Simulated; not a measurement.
**An O vacancy in perovskite CaTiO3, 39 atoms, charge +2**

Aim: the barrier for an atom's jump, from a relaxed start and a climbing-image band; single points by other levels frame it (PBEsol and HSE06).

All numbers are computed with the unnamed code (PAW, plane waves).

## 1. The system as built

39 atoms (8 Ca, 8 Ti, 23 O); a = 7.683 Å, b = 7.683 Å, c = 7.683 Å, α = 90.00°, β = 90.00°, γ = 90.00°. All atoms were shaken off their sites by about 0.02 Å along each axis; atoms next to an added one may be pushed further to make room. Defect site 1: (0.250, 0.250, 0.500).

The runs, in order: (2) PBEsol relaxation at the single k point (¼, ¼, ¼), on 1 × NVIDIA GB200 with 8 threads of Arm Neoverse-V2; (3) HSE06 single point at the single k point (¼, ¼, ¼), on 1 × NVIDIA GB200 with 8 threads of Arm Neoverse-V2; (4) PBEsol band at the single k point (¼, ¼, ¼), on 1 × NVIDIA GB200 with 8 threads of Arm Neoverse-V2; (5) HSE06 single point at the single k point (¼, ¼, ¼), on 1 × NVIDIA GB200 with 8 threads of Arm Neoverse-V2.

## 2. Relaxing the atoms with PBEsol

Contents of in.yaml:

```yaml
crystal:
  lattice:
    - [7.682614, 0.000000, 0.000000]
    - [0.000000, 7.682614, 0.000000]
    - [0.000000, 0.000000, 7.682614]
  atoms:
    - { symbol: Ca, position: [0.999154, 0.998249, 0.997915] }
    - { symbol: Ca, position: [0.001468, 0.998888, 0.497390] }
    - { symbol: Ca, position: [0.000146, 0.500429, 0.001288] }
    - { symbol: Ca, position: [0.999150, 0.501725, 0.497042] }
    - { symbol: Ca, position: [0.495833, 0.998699, 0.999466] }
    - { symbol: Ca, position: [0.496311, 0.002276, 0.498491] }
    - { symbol: Ca, position: [0.495399, 0.500481, 0.002862] }
    - { symbol: Ca, position: [0.493118, 0.500399, 0.500675] }
    - { symbol: Ti, position: [0.247896, 0.250986, 0.250732] }
    - { symbol: Ti, position: [0.246468, 0.248762, 0.749806] }
    - { symbol: Ti, position: [0.251234, 0.745828, 0.252131] }
    - { symbol: Ti, position: [0.245408, 0.747918, 0.750096] }
    - { symbol: Ti, position: [0.751200, 0.246184, 0.252289] }
    - { symbol: Ti, position: [0.747329, 0.248238, 0.749541] }
    - { symbol: Ti, position: [0.746535, 0.749385, 0.253070] }
    - { symbol: Ti, position: [0.749084, 0.748546, 0.752423] }
    - { symbol: O, position: [0.250348, 0.250395, 0.999722] }
    - { symbol: O, position: [0.248739, 0.749854, 0.997445] }
    - { symbol: O, position: [0.250090, 0.750182, 0.497190] }
    - { symbol: O, position: [0.751360, 0.252705, 0.999704] }
    - { symbol: O, position: [0.751169, 0.249663, 0.499881] }
    - { symbol: O, position: [0.746729, 0.748306, 0.004966] }
    - { symbol: O, position: [0.753229, 0.748597, 0.499789] }
    - { symbol: O, position: [0.999824, 0.250722, 0.247773] }
    - { symbol: O, position: [0.001689, 0.251764, 0.747420] }
    - { symbol: O, position: [0.000052, 0.744783, 0.251352] }
    - { symbol: O, position: [0.000492, 0.752347, 0.749731] }
    - { symbol: O, position: [0.497932, 0.249179, 0.247419] }
    - { symbol: O, position: [0.495791, 0.246597, 0.751267] }
    - { symbol: O, position: [0.500032, 0.748535, 0.251170] }
    - { symbol: O, position: [0.501015, 0.750510, 0.751276] }
    - { symbol: O, position: [0.253613, 0.000763, 0.251988] }
    - { symbol: O, position: [0.250505, 0.999038, 0.746893] }
    - { symbol: O, position: [0.243964, 0.496320, 0.250078] }
    - { symbol: O, position: [0.252355, 0.497512, 0.750830] }
    - { symbol: O, position: [0.748028, 0.002932, 0.251424] }
    - { symbol: O, position: [0.748444, 0.997182, 0.747394] }
    - { symbol: O, position: [0.745323, 0.502944, 0.246558] }
    - { symbol: O, position: [0.752203, 0.503152, 0.750171] }
  symmetry: { detect: false }
kpoints:
  mp_grid: { grid: [1, 1, 1], shift: [0.25, 0.25, 0.25] }
hamiltonian:
  xc: pbesol
total_charge: 2
scf:
  occupations: { method: fermi_dirac, width: 0.01 }
relax:
  f_tol: 0.03
  max_steps: 80
  escape_saddle: false
  adjacent_minimum: "off"
output:
  forces: true
  eigenvalues: true
  populations: true
  charged_corrections: { epsilon: 150 }
```

On the command line:

```bash
$ dft run in.yaml --threads 8 --pin off --max-ram 118750MiB --runs-dir r --events-out ev --progress --plain --backend cuda --devices 0, --max-vram 170GiB
```

Only the run's report was kept, not its log:

```tsv
item	value
plane waves	8829
k points	1
bands	195
electrons	312
SCF iterations of the last step	3
free energy (eV)	-47128.3868
E at zero smearing (eV)	-47128.3868
Fermi energy (eV)	9.989
largest force (eV/Å)	0.022 on atom 15
monopole term (eV)	0.071
```

It took 5.8 s on 1 × NVIDIA GB200 with 8 threads of Arm Neoverse-V2, shared host; peak host memory 1.6 GiB.

Recorded steps of the relaxation:

```tsv
accepted step	energy change (eV)	largest force component (eV/Å)	SCF cycles
1	0.000	4.398	6
2	-1.945	1.793	8
3	-2.383	1.411	8
4	-2.637	0.442	7
5	-2.935	0.597	6
6	-3.532	0.475	6
7	-3.828	0.165	8
8	-3.900	0.090	9
9	-3.910	0.037	10
10	-3.914	0.105	10
11	-3.918	0.017	7
12	-3.918	0.017	3
```

Largest shifts, less the median shift:

```tsv
atom	shift (Å)	dx	dy	dz
O17	0.538	-0.404	-0.354	0.019
O24	0.501	0.078	-0.139	0.475
O32	0.493	0.258	0.095	0.409
O21	0.451	-0.274	0.358	0.016
O27	0.445	0.008	-0.234	0.378
O39	0.432	-0.278	-0.015	0.330
O25	0.426	0.031	0.329	-0.269
O18	0.406	0.317	0.240	0.079
```

Neighbours of the vacant site, before and after:

```tsv
atom	before (Å)	after (Å)	own shift (Å)
Ti10	1.919	2.072	0.170
Ti9	1.915	2.074	0.181
O24	2.729	2.365	0.486
O32	2.701	2.381	0.482
O25	2.693	2.498	0.439
O33	2.705	2.507	0.411
O29	2.701	2.725	0.315
Ca4	2.730	2.773	0.212
```

Spacing of the frontier levels at the single k point (¼, ¼, ¼): 2.80 eV (8.588 to 11.389 eV). This point lies off Γ, so the spacing can exceed the gap by much.

## 3. Single point with HSE06

Contents of in.yaml:

```yaml
crystal:
  lattice:
    - [7.682614, 0.000000, 0.000000]
    - [0.000000, 7.682614, 0.000000]
    - [0.000000, 0.000000, 7.682614]
  atoms:
    - { symbol: Ca, position: [0.984013, 0.974161, 0.978033] }
    - { symbol: Ca, position: [0.998599, 0.980830, 0.483121] }
    - { symbol: Ca, position: [0.984644, 0.484079, 0.983898] }
    - { symbol: Ca, position: [0.987527, 0.496231, 0.472569] }
    - { symbol: Ca, position: [0.508432, 0.004969, 0.006776] }
    - { symbol: Ca, position: [0.512817, 0.994244, 0.510985] }
    - { symbol: Ca, position: [0.502692, 0.526801, 0.013548] }
    - { symbol: Ca, position: [0.513685, 0.526798, 0.521735] }
    - { symbol: Ti, position: [0.240131, 0.242095, 0.230370] }
    - { symbol: Ti, position: [0.244047, 0.238654, 0.769405] }
    - { symbol: Ti, position: [0.247773, 0.748930, 0.246952] }
    - { symbol: Ti, position: [0.245136, 0.742016, 0.744055] }
    - { symbol: Ti, position: [0.741888, 0.249404, 0.245467] }
    - { symbol: Ti, position: [0.753189, 0.248865, 0.737861] }
    - { symbol: Ti, position: [0.748389, 0.749868, 0.248405] }
    - { symbol: Ti, position: [0.749408, 0.746223, 0.749960] }
    - { symbol: O, position: [0.198035, 0.204846, 0.000151] }
    - { symbol: O, position: [0.290375, 0.781603, 0.005662] }
    - { symbol: O, position: [0.215708, 0.718951, 0.503982] }
    - { symbol: O, position: [0.785810, 0.217472, 0.000291] }
    - { symbol: O, position: [0.715853, 0.296731, 0.499980] }
    - { symbol: O, position: [0.718746, 0.791508, 0.002922] }
    - { symbol: O, position: [0.782651, 0.716855, 0.503400] }
    - { symbol: O, position: [0.010291, 0.233126, 0.307596] }
    - { symbol: O, position: [0.006071, 0.295045, 0.710307] }
    - { symbol: O, position: [0.004504, 0.792842, 0.226907] }
    - { symbol: O, position: [0.001857, 0.722418, 0.796954] }
    - { symbol: O, position: [0.496385, 0.280210, 0.213587] }
    - { symbol: O, position: [0.490892, 0.206311, 0.756690] }
    - { symbol: O, position: [0.503986, 0.719759, 0.283878] }
    - { symbol: O, position: [0.501828, 0.776193, 0.716733] }
    - { symbol: O, position: [0.287566, 0.013631, 0.303193] }
    - { symbol: O, position: [0.211438, 0.003872, 0.710730] }
    - { symbol: O, position: [0.222232, 0.497030, 0.232458] }
    - { symbol: O, position: [0.289293, 0.492161, 0.770247] }
    - { symbol: O, position: [0.723672, 0.006412, 0.288517] }
    - { symbol: O, position: [0.786531, 0.003071, 0.714691] }
    - { symbol: O, position: [0.786205, 0.505051, 0.213538] }
    - { symbol: O, position: [0.716359, 0.501707, 0.791105] }
  symmetry: { detect: false }
kpoints:
  mp_grid: { grid: [1, 1, 1], shift: [0.25, 0.25, 0.25] }
hamiltonian:
  xc: hse06
total_charge: 2
scf:
  occupations: { method: fermi_dirac, width: 0.01 }
output:
  forces: true
  eigenvalues: true
  populations: true
  charged_corrections: { epsilon: 150 }
  eigenstates: { kpoints: [[0.25, 0.25, 0.25]], e_range: [-6.0, 6.0], localisation: true }
```

On the command line:

```bash
$ dft run in.yaml --threads 8 --pin off --max-ram 118750MiB --runs-dir r --events-out ev --progress --plain --backend cuda --devices 0, --max-vram 170GiB
```

Standard output:

```text
Pseudopotentials: kind: paw
Functional definition: HSE06
  parameter a = 0.25
  parameter omega = 0.11/bohr
  exchange = pbe_x - a*pbe_x_sr(omega) + a*exact_x_sr(omega)
  correlation = pbe_c
Crystal: 39 atoms, lattice volume = 453.448 Å³
Basis set: ecut = 420 eV, 8829 PW (Γ), exchange–correlation on 108×108×108 points (8 copies of the dense FFT grid, shifted against one another)
Bands: 195, of which v1, the nominal top of the filled ones, is band 156 counted from 1 (155 counted from 0)
Symmetry: 1 space group operations
k-points: 1
Non-local potential: Ca, projectors of the file, l = 0: 3, l = 1: 2, l = 2: 2
Non-local potential: Ti, projectors of the file, l = 0: 3, l = 1: 2, l = 2: 3, l = 3: 1
Non-local potential: O, projectors of the file, l = 0: 2, l = 1: 2, l = 2: 1
PAW form: soft (Blöchl's): semilocal exchange-correlation on the pseudo side does not see the compensation charge
PAW frozen core: Ca, regenerated for the run's functional, and the local potential with it (the file was generated under x = pbe(κ = 0.804, μ = 0.2195149727645171), c = pbe(β = 0.06672455060314922))
PAW frozen core: Ti, regenerated for the run's functional, and the local potential with it (the file was generated under x = pbe(κ = 0.804, μ = 0.2195149727645171), c = pbe(β = 0.06672455060314922))
PAW frozen core: O, regenerated for the run's functional, and the local potential with it (the file was generated under x = pbe(κ = 0.804, μ = 0.2195149727645171), c = pbe(β = 0.06672455060314922))
PAW one-centre angular grid: Ca, 110 points (default); XC on 64 Gauss nodes
PAW one-centre angular grid: Ti, 590 points (default); XC on 64 Gauss nodes
PAW one-centre angular grid: O, 110 points (default); XC on 96 Gauss nodes
Initial density: superposition of atomic densities (neutral atoms scaled as one to the charged cell's electrons: chi_scale 0, normalization atom), corrected by the library's trained network
Initial wavefunctions: pseudopotential atomic-orbital guess
Functional: x = pbe(κ = 0.804, μ = 0.2195149727645171), c = pbe(β = 0.06672455060314922), warm-up for x = pbe(κ = 0.804, μ = 0.2195149727645171) + 0.25 (exact − pbe) at short range (hse, ω = 0.20786987370883472 Å⁻¹), c = pbe(β = 0.06672455060314922); HSE06 as pw.x's `hse` composes it (authors' and Libxc's form: `xc: wpbeh`)
SCF iter   1: F=—  HF=-47669.702651 eV  |F-HF|=—  |Δ(HF+E_count)|=         —  Δρ=1.15e-2  dr2=6.96e-1  ethr=1.77e-3  ⟨swp⟩=20.0  Hψ=945  notcnv=1
preconditioner: auto → none  [insulator: Δε(μ)=2.779 eV  Ē_g=12.933 eV  σ=0.010 eV  W_gap=1.00  n_scr=122 (ndim 8)  ℏωp=26.6 eV  f_vac=0.006  D(μ)=0.00/eV (n_scr^D=0)]
iter 2 solved again at ethr=2.00e-5 eV; its pass at ethr=2.23e-4 eV (dr2=6.23e-2 eV) is discarded
SCF iter   2: F=—  HF=-47669.514401 eV  |F-HF|=—  |Δ(HF+E_count)|=   1.88e-1  Δρ=3.63e-3  dr2=6.37e-2  ethr=2.00e-5  ⟨swp⟩=5.0  Hψ=1007  notcnv=0  defer=3
[... 5 lines left out ...]
SCF 1 stopped early in 7 iterations: F = -47669.511175 eV  dr2 = 2.79e-5
Initial density: handed on by an earlier stage of this run
Initial wavefunctions: those handed on with the density
Functional: x = pbe(κ = 0.804, μ = 0.2195149727645171) + 0.25 (exact − pbe) at short range (hse, ω = 0.20786987370883472 Å⁻¹), c = pbe(β = 0.06672455060314922); HSE06 as pw.x's `hse` composes it (authors' and Libxc's form: `xc: wpbeh`)
[... 1 line left out ...]
Frozen-core exchange: fock
[... 9 lines left out ...]
SCF 2 stopped early in 8 iterations: F = -47668.928227 eV  dr2 = 6.23e-5
  Residual-converged pass: ⟨swp⟩=4.0  Hψ=559  notcnv=0  max |occ|·‖R‖ = 5.8e-6 eV (tolerance 6.7e-6 eV)  dr2=6.24e-5  dr2_onsite=4.10e-6  max |Δocc| = 0.0e0
hybrid outer 1: dexx = +2.615e-1 eV, tail = 4.18e-4 eV
[... 5 lines left out ...]
SCF iter   5: F=—  HF=-47668.923091 eV  |F-HF|=—  |Δ(HF+E_count)|=   3.92e-7  Δρ=3.00e-6  dr2=5.07e-8  ethr=5.33e-10  ⟨swp⟩=3.0  Hψ=385  notcnv=0
SCF iter   6: F=—  HF=-47668.923091 eV  |F-HF|=—  |Δ(HF+E_count)|=   1.13e-7  Δρ=2.26e-6  dr2=1.93e-8  ethr=1.35e-11  ⟨swp⟩=8.0  Hψ=693  notcnv=0
[... 9 lines left out ...]
Harris-Foulkes:  -47668.923091 eV  (|F-HF|=4.16e-9)
Internal energy: -47668.923091 eV  (E = F + TS)
E sigma→0 (E₀):  -47668.923091 eV
Fermi energy:    9.871159 eV
--- Per-component energies (eV) ---
  E_band       = -2967.258518
  E_kinetic    = 8446.539373
  E_local      = -19445.940530  (includes V_loc(G=0)·N_el)
  E_nonlocal   = 1568.958398
  E_hartree    = 7149.763841
  E_xc         = -2878.382752
  E_vxc        = -3602.405471  (∫ρ·V_xc dr)
  E_exx        = -991.495562  (= α·E_x^exact, valence–valence)
  E_paw        = -18570.142168  (= ΣΔE_a)
  E_vpaw       = -2251.002402  (= ΣTr[D̂ρ^β])
  E_aug_tail   = 0.056501  (compensation charges beyond the density's cutoff)
  E_ewald      = -22945.073707
  E_core_change = -3.206484  (= ΣΔE_core)
  E_smearing   = -0.000000  (= −TS)
  E_closure    = 0.000001  (closes the sum)
  E_deformation_potential = 39.156010  (in the stress; not in F)
  Σ components = -47668.923091   (vs F -47668.923091, Δ=0.00e0)
--- Forces (eV/Å), atoms counted from 1 ---
  atom   1  Ca     0.01172999     0.03632967     0.02474084
  atom   2  Ca    -0.00893175    -0.00567953     0.03688953
  atom   3  Ca     0.01875228     0.02135198     0.02889081
  atom   4  Ca     0.01618386     0.02464692     0.03168978
  atom   5  Ca     0.00566714    -0.00333420    -0.00350603
  atom   6  Ca    -0.00344278     0.00059108    -0.01541213
  atom   7  Ca    -0.00464810    -0.01734486    -0.01971319
  atom   8  Ca    -0.03587431    -0.04688185    -0.03608621
  atom   9  Ti    -0.07245576    -0.06436614    -0.11579432
  atom  10  Ti    -0.04315745    -0.08426208     0.15221998
  atom  11  Ti    -0.01881378    -0.01070907    -0.02896908
  atom  12  Ti    -0.02850974     0.00525304    -0.05721590
  atom  13  Ti    -0.03446825    -0.04210331    -0.00017469
  atom  14  Ti    -0.00463878    -0.01896589    -0.04452491
  atom  15  Ti    -0.00266327     0.00252496    -0.02758179
  atom  16  Ti     0.00713923    -0.02180900    -0.01668205
  atom  17  O      0.13195022     0.07602840     0.00849633
  atom  18  O     -0.10321514    -0.05155123     0.09931644
  atom  19  O      0.04335265    -0.00444409     0.11591453
  atom  20  O     -0.06714341     0.03621092     0.06742009
  atom  21  O      0.03319507    -0.10101160     0.07332749
  atom  22  O      0.05105766    -0.11110067     0.02621413
  atom  23  O     -0.08051495     0.05366780     0.05761761
  atom  24  O      0.21526932     0.01215547    -0.11760280
  atom  25  O      0.09244834    -0.09296899     0.04713484
  atom  26  O      0.07230032    -0.09179115     0.02413579
  atom  27  O      0.04248127     0.02891677    -0.10833510
  atom  28  O     -0.00403315    -0.06053233     0.04754608
  atom  29  O     -0.13779212     0.07445722    -0.02215834
  atom  30  O      0.02422719     0.04758651    -0.07327601
  atom  31  O      0.03019730    -0.06876991     0.06461815
  atom  32  O     -0.10926821     0.18181575    -0.11044308
  atom  33  O      0.08244920     0.18737010     0.05246132
  atom  34  O      0.02567265    -0.05428706    -0.01115847
  atom  35  O     -0.05876605    -0.06684837    -0.04512990
  atom  36  O      0.02820452     0.06456519    -0.09985986
  atom  37  O     -0.07645379     0.09295240     0.03838175
  atom  38  O     -0.10141248     0.03989074     0.05597324
  atom  39  O      0.06396844     0.03256532    -0.09941817
  max |Σ_I F_I| component: 1.19e-4 eV/Å
--- Charged-cell corrections in eV (Makov–Payne, q = +2.000 e, ε = 150.000) ---
  F (periodic)     = -47668.923091  (uncorrected; the corrections below are reported, never added to it)
  E_corr1          = +0.070907  (monopole, q²α_M/2εL)
  F Makov-Payne    = -47668.852184  (F + E_corr1; no measured alignment; for a localised charge, not one spread in a band: unchecked)
--- Band table (eV) ---
[... 1 line left out ...]
--- Löwdin populations: 39 sites ---
  site symbol       q [e]
     0     Ca      8.2759
     1     Ca      8.2805
     2     Ca      8.2762
     3     Ca      8.2807
     4     Ca      8.2762
     5     Ca      8.2797
     6     Ca      8.2777
     7     Ca      8.2729
     8     Ti     10.5770
     9     Ti     10.5716
    10     Ti     10.5356
    11     Ti     10.5339
    12     Ti     10.5354
    13     Ti     10.5304
    14     Ti     10.5598
    15     Ti     10.5626
    16      O      6.7531
    17      O      6.9279
    18      O      6.8777
    19      O      6.9377
    20      O      6.8924
    21      O      6.9400
    22      O      6.9347
    23      O      6.9192
    24      O      6.9076
    25      O      6.9169
    26      O      6.9217
    27      O      6.9031
    28      O      6.9266
    29      O      6.9235
    30      O      6.9416
    31      O      6.9194
    32      O      6.8925
    33      O      6.9029
    34      O      6.9240
    35      O      6.9118
    36      O      6.9204
    37      O      6.9340
    38      O      6.9269
  spilling = 0.007750 (of n_electrons = 312.000000)
```

Wall time 6.7 s (1 × NVIDIA GB200 with 8 threads of Arm Neoverse-V2, shared host); peak host memory 2.3 GiB.

Spacing of the frontier levels at the single k point (¼, ¼, ¼): 4.35 eV (7.694 to 12.048 eV). This point lies off Γ, so the spacing can exceed the gap by much.

The states next to the gap (eigenstates.tsv), from the top filled level:

```tsv
level (eV)	spin	filling	atoms sharing it	main element	its share	largest atom
-0.21	both	2.00	19.2	O	0.94	–
-0.13	both	2.00	13.6	O	0.95	O18 (0.13)
-0.08	both	2.00	21.1	O	0.95	–
0.00	both	2.00	17.6	O	0.96	–
4.35	both	0.00	9.3	Ti	0.68	Ti10 (0.22)
4.52	both	0.00	11.6	Ti	0.75	Ti10 (0.17)
4.61	both	0.00	10.2	Ti	0.75	Ti10 (0.20)
4.64	both	0.00	12.0	Ti	0.74	Ti14 (0.15)
```

The largest force by HSE06 is 0.25 eV/Å, on O24: the geometry is not this level's minimum.

(Part 1 of 2 ends here.)
